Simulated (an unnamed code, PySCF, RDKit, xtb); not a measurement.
# SiH2Se: a search for the lowest isomer, part 2 of 2

Only the formula SiH2Se is given. Aim: find the structure of lowest free energy at 400 K, then its properties.

xtb, the unnamed code and PySCF; isolated molecules. The steps go on from the part before.

**13. Frequencies after a tight-binding relaxation (GFN2-xTB)**

Input file start.xyz:

```xyz
4
c492
Se    -0.494824    -0.542552    -1.433018
Si     0.195752    -0.369008     0.518984
H      0.479891    -1.513515     1.434445
H      0.482511     0.918987     1.217249
```

Command:

```bash
xtb start.xyz --gfn 2 --ohess tight
```

Standard output (excerpt; [...] marks lines left out):

```text
* xtb version 6.7.1
[...]
          :  # basis functions                  22          :
[...]
          :  # electrons                        12          :
[...]
          :  Hamiltonian                  GFN2-xTB          :
[...]
          :  net charge                          0          :
          :  unpaired electrons                  0          :
[...]
   *** convergence criteria satisfied after 15 iterations ***
[...]
   *** GEOMETRY OPTIMIZATION CONVERGED AFTER 6 ITERATIONS ***
[...]
   *** convergence criteria satisfied after 3 iterations ***
[...]
         ::                     SUMMARY                     ::
         :::::::::::::::::::::::::::::::::::::::::::::::::::::
         :: total energy              -5.958002775010 Eh    ::
         :: gradient norm              0.000032264660 Eh/a0 ::
         :: HOMO-LUMO gap              2.644620531324 eV    ::
         ::.................................................::
         :: SCC energy                -5.997781947820 Eh    ::
         :: -> isotropic ES            0.014757693649 Eh    ::
         :: -> anisotropic ES          0.001714889003 Eh    ::
         :: -> anisotropic XC         -0.012597328395 Eh    ::
         :: -> dispersion             -0.002091126487 Eh    ::
         :: repulsion energy           0.039779172810 Eh    ::
         :: add. restraining           0.000000000000 Eh    ::
         :: total charge              -0.000000000000 e     ::
         :::::::::::::::::::::::::::::::::::::::::::::::::::::
[...]
         6        2.0000           -0.3772536             -10.2656 (HOMO)
         7                         -0.2800654              -7.6210 (LUMO)
[...]
     #   Z          covCN         q      C6AA      α(0)
     1  34 Se       0.886    -0.322   237.294    26.997
     2  14 Si       2.726     0.442   177.371    29.249
     3   1 H        0.920    -0.060     4.346     3.260
     4   1 H        0.920    -0.060     4.346     3.260
[...]
molecular dipole:
                 x           y           z       tot (Debye)
 q only:        0.359       0.090       1.015
   full:        0.707       0.178       1.999       5.408
molecular quadrupole (traceless):
[...]
          | TOTAL ENERGY               -5.958002775012 Eh   |
          | TOTAL ENTHALPY             -5.937397731426 Eh   |
          | TOTAL FREE ENERGY          -5.966991145334 Eh   |
          | GRADIENT NORM               0.000032261965 Eh/α |
[...]
```

**14. Electronic excitations (TD-CAM-B3LYP/def2-SVPD)**

An in-house driver calls PySCF's response routines at TD-CAM-B3LYP/def2-SVPD; it has no typed input.

Standard output:

```text
coarse grid: 18688 points
cycle   1  E = -2691.9328356175  dE = -8.472e-01  |g| = 3.460e-01  |ddm| = 2.018e+00
cycle   2  E = -2691.8952338273  dE =  3.760e-02  |g| = 4.887e-01  |ddm| = 1.287e+00
cycle   3  E = -2691.9862321425  dE = -9.100e-02  |g| = 6.242e-02  |ddm| = 7.543e-01
cycle   4  E = -2691.9865672188  dE = -3.351e-04  |g| = 1.113e-02  |ddm| = 4.783e-02
cycle   5  E = -2691.9866113893  dE = -4.417e-05  |g| = 2.129e-03  |ddm| = 2.654e-02
cycle   6  E = -2691.9866156442  dE = -4.255e-06  |g| = 9.415e-04  |ddm| = 7.297e-03
final grid: 35744 points
cycle   7  E = -2691.9866040266  dE = -5.176e-07  |g| = 7.327e-04  |ddm| = 3.200e-03
cycle   8  E = -2691.9866040871  dE = -6.046e-08  |g| = 8.837e-04  |ddm| = 1.962e-03
cycle   9  E = -2691.9866042441  dE = -1.570e-07  |g| = 9.193e-05  |ddm| = 1.088e-03
cycle  10  E = -2691.9866042536  dE = -9.491e-09  |g| = 6.246e-05  |ddm| = 2.765e-04
cycle  11  E = -2691.9866042569  dE = -3.301e-09  |g| = 1.626e-05  |ddm| = 2.692e-04
cycle  12  E = -2691.9866042570  dE = -1.282e-10  |g| = 5.902e-07  |ddm| = 2.580e-05
converged SCF energy = -2691.9866042570

Static polarisability (au): isotropic 59.073, principal 46.475 51.526 79.218

Singlet excitations
state   eV       nm        f      main configurations
  1   2.6466    468.5   0.00000   H->L 0.99
  2   4.4753    277.0   0.11400   H-1->L 0.93
  3   5.3059    233.7   0.04034   H->L+1 0.96
  4   5.3768    230.6   0.00017   H-2->L 0.98
  5   6.1326    202.2   0.05127   H-1->L+1 0.96
  6   6.3362    195.7   0.03021   H->L+2 0.92
  7   6.6691    185.9   0.00000   H-3->L 0.98
  8   7.0328    176.3   0.00370   H->L+3 0.88

Triplet excitations (Tamm-Dancoff, eV): 2.3485 2.6406 4.7865
```

The roots found:

| excited state | energy (eV) | strength |
| --- | --- | --- |
| 1 | 2.647 | 0.0000 |
| 2 | 4.475 | 0.1140 |
| 3 | 5.306 | 0.0403 |
| 4 | 5.377 | 0.0002 |
| 5 | 6.133 | 0.0513 |
| 6 | 6.336 | 0.0302 |
| 7 | 6.669 | 0.0000 |
| 8 | 7.033 | 0.0037 |

**15. NMR shieldings (GIAO PBE0/pcSseg-1)**

An in-house driver calls PySCF's response routines at GIAO PBE0/pcSseg-1; it has no typed input.

Standard output:

```text
coarse grid: 18688 points
cycle   1  E = -2691.5279774721  dE = -9.358e-01  |g| = 6.661e-01  |ddm| = 2.033e+00
cycle   2  E = -2691.4242651254  dE =  1.037e-01  |g| = 6.103e-01  |ddm| = 1.368e+00
cycle   3  E = -2691.5222492577  dE = -9.798e-02  |g| = 3.990e-01  |ddm| = 1.430e+00
cycle   4  E = -2691.5718117931  dE = -4.956e-02  |g| = 4.147e-02  |ddm| = 5.121e-01
cycle   5  E = -2691.5719745699  dE = -1.628e-04  |g| = 4.567e-03  |ddm| = 3.432e-02
cycle   6  E = -2691.5719809609  dE = -6.391e-06  |g| = 6.047e-04  |ddm| = 6.876e-03
final grid: 35744 points
cycle   7  E = -2691.5719856219  dE =  2.968e-07  |g| = 1.100e-03  |ddm| = 2.739e-03
cycle   8  E = -2691.5719843081  dE =  1.314e-06  |g| = 2.267e-03  |ddm| = 4.649e-03
cycle   9  E = -2691.5719860776  dE = -1.770e-06  |g| = 9.444e-05  |ddm| = 3.046e-03
cycle  10  E = -2691.5719860797  dE = -2.089e-09  |g| = 6.170e-06  |ddm| = 1.015e-04
cycle  11  E = -2691.5719860797  dE = -2.092e-11  |g| = 2.812e-06  |ddm| = 1.168e-05
converged SCF energy = -2691.5719860797

GIAO shielding tensors (ppm)
atom      isotropic    diamagn.    paramagn.     s11        s22        s33       span
  0 Se     763.167    3001.525   -2238.358   -294.015   -130.684   2714.202   3008.217
  1 Si     155.916     879.728    -723.812   -262.415    338.730    391.433    653.848
  2 H       23.755      27.587      -3.832     19.265     21.166     30.836     11.570
  3 H       23.755      28.082      -4.327     19.265     21.166     30.835     11.570
```

Isotropic shieldings, averaged over atoms that the bond graph makes equivalent (absolute, not shifts; non-relativistic, which misses 10 ppm and more beside bromine and heavier atoms):

| atoms | shielding (ppm) |
| --- | --- |
| Se1 | 763.2 |
| Si2 | 155.9 |
| H3, H4 | 23.76 |

**16. The cation at the same geometry (PBE0/def2-TZVPD)**

Input file input.yaml:

```yaml
crystal:
  periodic: [false, false, false]
  atoms:
    - {symbol: Se, position_ang: [-0.494824, -0.542552, -1.433018]}
    - {symbol: Si, position_ang: [0.195752, -0.369008, 0.518984]}
    - {symbol: H, position_ang: [0.479891, -1.513515, 1.434445]}
    - {symbol: H, position_ang: [0.482511, 0.918987, 1.217249]}
basis:
  gaussian:
    orbitals: def2-TZVPD
total_charge: 1
magnetization:
  spin_polarized: true
  initial_magnetization: 1
hamiltonian:
  xc: {name: PBE0}
```

Command:

```bash
dft run input.yaml --threads 1 --pin off --max-ram 2610MiB --events-out events.jsonl --progress --plain --runs-dir runs
```

Standard output:

```text
Warning: RAYON_NUM_THREADS=1 ignored (pool sized by the plan → 1); use --threads N
Functional definition: PBE0
  name "PBE0"
  parameter a = 0.25
  parameter kappa = 0.804
  parameter beta = 0.06672455060314922
  exchange = (1 - a)*pbe_x(kappa = kappa, mu = beta*pi^2/3) + a*exact_x
  correlation = pbe_c(beta = beta)
851 factors; their error is unknown
mean field evaluation 1: about -73238.7500 eV, gradient 1.1e1 eV
mean field evaluation 2: about -73239.2042 eV, gradient 9.5e0 eV
mean field evaluation 4: about -73239.5822 eV, gradient 8.5e-1 eV
mean field evaluation 8: about -73239.8796 eV, gradient 3.7e-2 eV
mean field evaluation 16: about -73239.8796 eV, gradient 3.2e-5 eV
mean field -73239.87958880 eV, -2691.5159311150 hartree, gradient 3.2e-5 eV, S^2 0.757622; 1 other end points of the search recorded, 0 dependent functions left out
reference -73239.87961441 eV, -2691.5159320561 hartree; 25, 24 occupied and 93, 94 virtual orbitals, 851 factors
Total energy: -73239.87961441 eV, -2691.5159320561 hartree
```

Wall time 6.6 s (1 thread of Intel Xeon Platinum 8259CL at 2.50GHz (Skylake/Cascade Lake), shared host).

Difference from the parent: 9.06 eV.

**17. The anion at the same geometry (PBE0/def2-TZVPD)**

Changes to input.yaml since step 16:

```diff
@@ -10,3 +10,5 @@
     orbitals: def2-TZVPD
-total_charge: 1
+hamiltonian:
+  xc: pbe0
+total_charge: -1
 magnetization:
@@ -14,3 +16,3 @@
   initial_magnetization: 1
-hamiltonian:
-  xc: {name: PBE0}
+scf:
+  lower_state_search: off
```

Command:

```bash
dft run input.yaml --threads 1 --pin off --max-ram 2610MiB --events-out events.jsonl --progress --plain --runs-dir runs
```

Standard output (excerpt; [...] marks lines left out):

```text
Warning: RAYON_NUM_THREADS=1 ignored (pool sized by the plan → 1); use --threads N
Functional definition: PBE0
  name "PBE0"
[...]
851 factors; their error is unknown
[...]
mean field -73249.89137930 eV, -2691.8838576295 hartree, gradient 6.5e-6 eV, S^2 0.756314; 0 other end points of the search recorded, 0 dependent functions left out
reference -73249.89141680 eV, -2691.8838590077 hartree; 26, 25 occupied and 92, 93 virtual orbitals, 851 factors
Total energy: -73249.89141680 eV, -2691.8838590077 hartree
Checks for a lower state left out: stability, starts, cluster_reference, orbital_swaps, neighbouring_geometries, increment
```

Run time: 3.6 s. Hardware: 1 thread of Intel Xeon Platinum 8259CL at 2.50GHz (Skylake/Cascade Lake), shared host.

Parent less the species with the added electron: 0.95 eV.

**18. The triplet at the same geometry (PBE0/def2-TZVPD)**

Changes to input.yaml since step 17:

```diff
@@ -12,7 +12,4 @@
   xc: pbe0
-total_charge: -1
 magnetization:
   spin_polarized: true
-  initial_magnetization: 1
-scf:
-  lower_state_search: off
+  initial_magnetization: 2
```

Command:

```bash
dft run input.yaml --threads 1 --pin off --max-ram 2610MiB --events-out events.jsonl --progress --plain --runs-dir runs
```

Standard output:

```text
Warning: RAYON_NUM_THREADS=1 ignored (pool sized by the plan → 1); use --threads N
Functional definition: PBE0
  name "PBE0"
  parameter a = 0.25
  parameter kappa = 0.804
  parameter beta = 0.06672455060314922
  exchange = (1 - a)*pbe_x(kappa = kappa, mu = beta*pi^2/3) + a*exact_x
  correlation = pbe_c(beta = beta)
851 factors; their error is unknown
mean field evaluation 1: about -73245.6661 eV, gradient 9.7e0 eV
mean field evaluation 2: about -73245.6685 eV, gradient 1.0e1 eV
mean field evaluation 4: about -73246.3259 eV, gradient 6.5e-1 eV
mean field evaluation 8: about -73246.6224 eV, gradient 2.7e-2 eV
mean field evaluation 16: about -73246.6224 eV, gradient 2.8e-5 eV
mean field -73246.62236570 eV, -2691.7637235956 hartree, gradient 1.5e-5 eV, S^2 2.007778; 1 other end points of the search recorded, 0 dependent functions left out
reference -73246.62239723 eV, -2691.7637247542 hartree; 26, 24 occupied and 92, 94 virtual orbitals, 851 factors
Total energy: -73246.62239723 eV, -2691.7637247542 hartree
```

Wall time 13 s (1 thread of Intel Xeon Platinum 8259CL at 2.50GHz (Skylake/Cascade Lake), shared host); peak memory 0.43 GiB.

It lies 2.32 eV above the singlet.

**19. Stability of the closed-shell solution (PBE0/def2-SVP)**

Input file input.py:

```python
from pyscf import gto, dft

system = gto.M(
    atom=[
    ('Se', (-0.494824, -0.542552, -1.433018)),
    ('Si', (0.195752, -0.369008, 0.518984)),
    ('H', (0.479891, -1.513515, 1.434445)),
    ('H', (0.482511, 0.918987, 1.217249)),
],
    spin=0,
    max_memory=1860,
    verbose=3,
    basis='def2-svp',
)

mf = dft.RKS(system)
mf.xc = 'pbe0'
mf = mf.density_fit(auxbasis='def2-universal-jkfit')
mf.max_cycle = 100
mf.grids.level = 3
mf.kernel()
if not mf.converged:
    mf = mf.newton().run(mf.mo_coeff, mf.mo_occ)

e_tot = mf.e_tot
print(f'total energy: {e_tot:.8f} hartree')
mo_i, mo_e, stable_i, stable_e = mf.stability(internal=True, external=True, return_status=True)
print('stable: internal', stable_i, 'external', stable_e)
```

Command:

```bash
OMP_NUM_THREADS=1 python input.py
```

Standard output:

```text
converged SCF energy = -2691.45175750989
total energy: -2691.45175751 hartree
<class 'pyscf.df.df_jk.DFRKS'> wavefunction is stable in the internal stability analysis
<class 'pyscf.df.df_jk.DFRKS'> wavefunction is stable in the real -> complex stability analysis
<class 'pyscf.df.df_jk.DFRKS'> wavefunction is stable in the RHF/RKS -> UHF/UKS stability analysis
stable: internal True external True
```

**20. Outcome**

The summary covers parts 1 to 2.

| quantity | value |
| --- | --- |
| lowest structure found | [SiH2]=[Se], singlet, C2v |
| next finalist | [SiH][SeH] ‡, singlet, 12.3 kcal/mol higher in G |
| share at equilibrium, among the finalists | 100.0 % |
| funnel | 8 starts, 3 minima at GFN2-xTB, 6 screening runs, 3 relaxed, 3 ranked |
| harmonic wavenumbers, lowest and highest (PBE0-D3(BJ)/def2-SVP) | 573 and 2241 cm⁻¹ |
| rotational constants, same geometry | 5.608, 0.1673, 0.1625 cm⁻¹ |
| dipole moment (PBE0/def2-TZVPD) | 2.43 D |
| HOMO energy (PBE0/def2-TZVPD) | -6.91 eV |
| LUMO energy (PBE0/def2-TZVPD) | -2.76 eV |
| HOMO–LUMO gap (PBE0/def2-TZVPD) | 4.15 eV |
| lowest excitation (TD-CAM-B3LYP/def2-SVPD) | 2.65 eV (f = 0.000) |
| strongest of the states computed, same level | 4.48 eV (f = 0.114) |
| lowest triplet excitation, same level, Tamm-Dancoff | 2.35 eV |
| vertical ionisation energy | 9.06 eV |
| vertical electron affinity | 0.95 eV |
| vertical triplet less singlet | +2.32 eV |

In words: The lowest structure found is `[SiH2]=[Se]`. Among the finalists first place is clear (12.3 kcal/mol); structures outside the list aren't covered. r2SCAN-D4/def2-SVP, PBE0-D3(BJ)/def2-SVP, HF/def2-TZVPP and MP2/def2-TZVPP already put its bonding pattern lowest among the structures in one piece. The search is not exhaustive (a finite list of starts, one conformer a finalist), so a lower isomer can't be ruled out.

‡ marks the bonded skeleton alone, with all bonds drawn single: no Lewis structure was assigned that passes a check against the bond lengths.
